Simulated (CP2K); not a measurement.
**PBE0/TZV2P-MOLOPT-PBE0-GTH (core potential) run of As4 (arsenic tetramer)**

What is the vertical ionisation energy of As4 (arsenic tetramer) at PBE0/TZV2P-MOLOPT-PBE0-GTH (core potential)? 

The results are computed with CP2K 2026.2.

5 further runs of the same task are left out: 4 that didn't finish, 1 set aside as unsound or not needed.

## Step 1: Starting point

As4 has 4 atoms, charge 0, and is taken as a singlet. SMILES: `[As]12[As]3[As]1[As]23`. The coordinates come from a PBE0-D4/def2-TZVP relaxation.

Bond lengths: As1–As2 2.424 Å, As1–As3 2.424 Å, As2–As3 2.424 Å, As1–As4 2.424 Å, As2–As4 2.424 Å, As3–As4 2.424 Å. Some angles: As1–As2–As3 60.0°, As1–As2–As4 60.0°, As3–As2–As4 60.0°, As2–As1–As3 60.0°, As2–As1–As4 60.0°, As3–As1–As4 60.0°, As1–As3–As2 60.0°, As1–As3–As4 60.0°, As2–As3–As4 60.0°, As1–As4–As2 60.0°.

## Step 2: A single-point energy at PBE0/TZV2P-MOLOPT-PBE0-GTH (core potential)

run.inp reads:

```
&FORCE_EVAL
  METHOD Quickstep
  &DFT
    BASIS_SET_FILE_NAME BASIS_MOLOPT_UZH
    BASIS_SET_FILE_NAME BASIS_ADMM_UZH
    POTENTIAL_FILE_NAME POTENTIAL_UZH
    &QS
      METHOD GPW
      EPS_DEFAULT 1.0E-10
    &END QS
    &MGRID
      CUTOFF 400
      REL_CUTOFF 50
      NGRIDS 4
    &END MGRID
    &POISSON
      PERIODIC NONE
      POISSON_SOLVER MULTIPOLE
    &END POISSON
    &SCF
      SCF_GUESS ATOMIC
      EPS_SCF 1.0E-06
      MAX_SCF 40
      &OT
        MINIMIZER DIIS
        PRECONDITIONER FULL_SINGLE_INVERSE
      &END OT
      &OUTER_SCF
        EPS_SCF 1.0E-06
        MAX_SCF 5
      &END OUTER_SCF
    &END SCF
    &XC
      &XC_FUNCTIONAL
        &PBE
          SCALE_X 0.75
          SCALE_C 1.0
        &END PBE
      &END XC_FUNCTIONAL
      &HF
        FRACTION 0.25
        &SCREENING
          EPS_SCHWARZ 1.0E-09
        &END SCREENING
        &MEMORY
          MAX_MEMORY 1050
        &END MEMORY
      &END HF
    &END XC
    &AUXILIARY_DENSITY_MATRIX_METHOD
      ADMM_TYPE ADMMS
      EXCH_CORRECTION_FUNC PBEX
    &END AUXILIARY_DENSITY_MATRIX_METHOD
    &PRINT
      &MOMENTS
        PERIODIC F
        REFERENCE COM
        MAX_MOMENT 1
      &END MOMENTS
      &MO_CUBES
        NLUMO 1
        NHOMO -1
        WRITE_CUBE F
      &END MO_CUBES
      &HIRSHFELD OFF
      &END HIRSHFELD
    &END PRINT
  &END DFT
  &SUBSYS
    &CELL
      ABC 9.3 9.3 9
      PERIODIC NONE
    &END CELL
    &COORD
      As     5.139860     3.490585     5.490735
      As     4.486650     5.809415     5.219425
      As     3.488400     4.097515     3.822925
      As     5.811600     4.715265     3.509265
    &END COORD
    &KIND As
      BASIS_SET ORB TZV2P-MOLOPT-PBE0-GTH-q5
      BASIS_SET AUX_FIT admm-tzp-q5
      POTENTIAL GTH-PBE0-q5
    &END KIND
  &END SUBSYS
&END FORCE_EVAL
&GLOBAL
  PROJECT_NAME run
  RUN_TYPE ENERGY
  PRINT_LEVEL MEDIUM
&END GLOBAL
```

Run with:

```bash
OMP_NUM_THREADS=1 cp2k.psmp -i run.inp > run.out 2>&1
```

Log (excerpt; [...] marks lines left out):

```text
CP2K| version string:                                       CP2K version 2026.2
[...]
 GLOBAL| Method name                                                        CP2K
[...]
 GLOBAL| Run type                                                         ENERGY
[...]
 DFT| Spin restricted Kohn-Sham (RKS) calculation                            RKS
 DFT| Multiplicity                                                             1
[...]
 DFT| Charge                                                                   0
[...]
 FUNCTIONAL| PBE:
 QS| Method:                                                                 GPW
[...]
 QS| Density cutoff [a.u.]:                                                200.0
[...]
 QS| Relative density cutoff [a.u.]:                                        25.0
[...]
                             - Atoms:                                          4
[...]
                             - Spherical basis functions:                    116
[...]
 Number of electrons:                                                         20
[...]
     1 OT DIIS     0.80E-01    3.0     0.10806876       -24.0410772816 -2.40E+01
[...]
    26 OT DIIS     0.80E-01    2.3     0.00000082       -25.2771020113 -2.98E-10
  *** SCF run converged in    26 steps ***
[...]
  Overlap energy of the core charge distribution:               0.00000000748875
  Self energy of the core charge distribution:                -55.21538850186074
  Core Hamiltonian energy:                                     12.18446482375593
  Hartree energy:                                              23.95829878987299
  Exchange-correlation energy:                                 -4.84712156110876
  Hartree-Fock Exchange energy:                                -1.35735556947076
  Total energy:                                               -25.27710201132260
[...]
                     Mulliken Population Analysis
 #  Atom  Element  Kind  Atomic population                           Net charge
       1     As       1          5.000311                             -0.000311
       2     As       1          4.999678                              0.000322
       3     As       1          4.999898                              0.000102
       4     As       1          5.000113                             -0.000113
 # Total charge                             20.000000                 -0.000000
[...]
  Dipole moment [Debye]
    X= -0.3498510E-02 Y=  0.5128456E-02 Z= -0.2226665E-03  Total=      0.0062121
[...]
 HOMO - LUMO gap [eV] :    5.850713
 ENERGY| Total FORCE_EVAL ( QS ) energy [hartree]            -25.277102011322597
[...]
```

Wall time 71 s (1 thread of Arm Neoverse V1, shared host); peak memory 0.85 GiB.

## Step 3: The doublet cation, same level

job.inp reads:

```
&GLOBAL
  PROJECT_NAME job
  RUN_TYPE ENERGY
  PRINT_LEVEL MEDIUM
&END GLOBAL

&FORCE_EVAL
  METHOD QS
  &DFT
    BASIS_SET_FILE_NAME BASIS_MOLOPT_UZH
    BASIS_SET_FILE_NAME BASIS_ADMM_UZH
    POTENTIAL_FILE_NAME POTENTIAL_UZH
    CHARGE 1
    MULTIPLICITY 2
    UKS T
    ! Quickstep
    &QS
      METHOD GPW
      EPS_DEFAULT 1.0E-10
    &END QS
    &MGRID
      CUTOFF 400
      REL_CUTOFF 50
      NGRIDS 4
    &END MGRID
    &POISSON
      PERIODIC NONE
      POISSON_SOLVER MULTIPOLE
    &END POISSON
    &SCF
      SCF_GUESS ATOMIC
      EPS_SCF 1.0E-05
      MAX_SCF 40
      &OT ON
        MINIMIZER CG
        PRECONDITIONER FULL_ALL
      &END OT
      &OUTER_SCF
        EPS_SCF 1.0E-05
        MAX_SCF 5
      &END OUTER_SCF
    &END SCF
    &XC
      &XC_FUNCTIONAL
        &PBE
          SCALE_X 0.75
          SCALE_C 1.0
        &END PBE
      &END XC_FUNCTIONAL
      &HF
        FRACTION 0.25
        &SCREENING
          EPS_SCHWARZ 1.0E-09
          SCREEN_ON_INITIAL_P F
        &END SCREENING
        &INTERACTION_POTENTIAL
          POTENTIAL_TYPE COULOMB
        &END INTERACTION_POTENTIAL
        &MEMORY
          MAX_MEMORY 1050
        &END MEMORY
      &END HF
    &END XC
    &AUXILIARY_DENSITY_MATRIX_METHOD
      ADMM_TYPE ADMMS
      EXCH_CORRECTION_FUNC PBEX
    &END AUXILIARY_DENSITY_MATRIX_METHOD
    &PRINT
      &MOMENTS
        PERIODIC F
        REFERENCE COM
        MAX_MOMENT 1
      &END MOMENTS
      &MO_CUBES
        NLUMO 2
        NHOMO -1
        WRITE_CUBE F
      &END MO_CUBES
      &HIRSHFELD OFF
      &END HIRSHFELD
    &END PRINT
  &END DFT
  ! structure
  &SUBSYS
    ! box in angstrom
    &CELL
      ABC [angstrom] 9.3 9.3 9
      PERIODIC NONE
    &END CELL
    &COORD
      As     5.139860     3.490585     5.490735
      As     4.486650     5.809415     5.219425
      As     3.488400     4.097515     3.822925
      As     5.811600     4.715265     3.509265
    &END COORD
    &KIND As
      BASIS_SET ORB TZV2P-MOLOPT-PBE0-GTH-q5
      BASIS_SET AUX_FIT admm-tzp-q5
      POTENTIAL GTH-PBE0-q5
    &END KIND
  &END SUBSYS
&END FORCE_EVAL
```

Run with:

```bash
OMP_NUM_THREADS=1 cp2k.psmp -i job.inp -o job.out
```

Log (excerpt; [...] marks lines left out):

```text
CP2K| version string:                                       CP2K version 2026.2
[...]
 GLOBAL| Method name                                                        CP2K
[...]
 GLOBAL| Run type                                                         ENERGY
[...]
 DFT| Spin unrestricted (spin-polarized) Kohn-Sham calculation               UKS
 DFT| Multiplicity                                                             2
[...]
 DFT| Charge                                                                   1
[...]
 FUNCTIONAL| PBE:
 QS| Method:                                                                 GPW
[...]
 QS| Density cutoff [a.u.]:                                                200.0
[...]
 QS| Relative density cutoff [a.u.]:                                        25.0
[...]
                             - Atoms:                                          4
[...]
                             - Spherical basis functions:                    116
[...]
 Number of electrons:                                                         10
[...]
     1 OT CG       0.15E+00    6.1     0.05835542       -23.7677157419 -2.38E+01
[...]
    30 OT CG       0.25E+00    5.8     0.00000949       -24.9595562998 -4.71E-08
  *** SCF run converged in    30 steps ***
[...]
  Overlap energy of the core charge distribution:               0.00000000748875
  Self energy of the core charge distribution:                -55.21538850186074
  Core Hamiltonian energy:                                     12.00852790139278
  Hartree energy:                                              24.18257517262753
  Exchange-correlation energy:                                 -4.63962249365943
  Hartree-Fock Exchange energy:                                -1.29564838579296
  Total energy:                                               -24.95955629980407
[...]
  Dipole moment [Debye]
    X= -0.5281053E-02 Y=  0.6069230E-02 Z=  0.4297524E-02  Total=      0.0091211
[...]
 WARNING : did not converge in ot_eigensolver
 number of iterations          299  exceeded maximum
 current gradient / target gradient   1.6637914667349338E-005  /    1.0000000000000001E-005
[...]
 HOMO - LUMO gap [eV] :    1.687124
 ENERGY| Total FORCE_EVAL ( QS ) energy [hartree]            -24.959556299804074
[...]
```

Run time: 5.1 min. Hardware: 1 thread of Arm Neoverse V1, shared host; peak memory 1.1 GiB.

## Step 4: Results

At PBE0/TZV2P-MOLOPT-PBE0-GTH (core potential):

```
                                          quantity         value
                         singlet As4: total energy  -25.27710 Eh
                        singlet As4: dipole moment        0.01 D
                          singlet As4: HOMO energy      -6.69 eV
                          singlet As4: LUMO energy      -0.84 eV
                        singlet As4: HOMO–LUMO gap       5.85 eV
                      doublet cation: total energy  -24.95956 Eh
doublet cation: HOMO energy (highest over α and β)     -12.28 eV
 doublet cation: LUMO energy (lowest over α and β)     -10.59 eV
                              doublet cation: ⟨S²⟩         0.758
vertical ionisation energy (to the doublet cation)      8.641 eV
```

The vertical ionisation energy comes to 8.64 eV (834 kJ/mol). −ε(HOMO) before ionisation, 6.69 eV, is 1.95 eV below this ionisation energy.
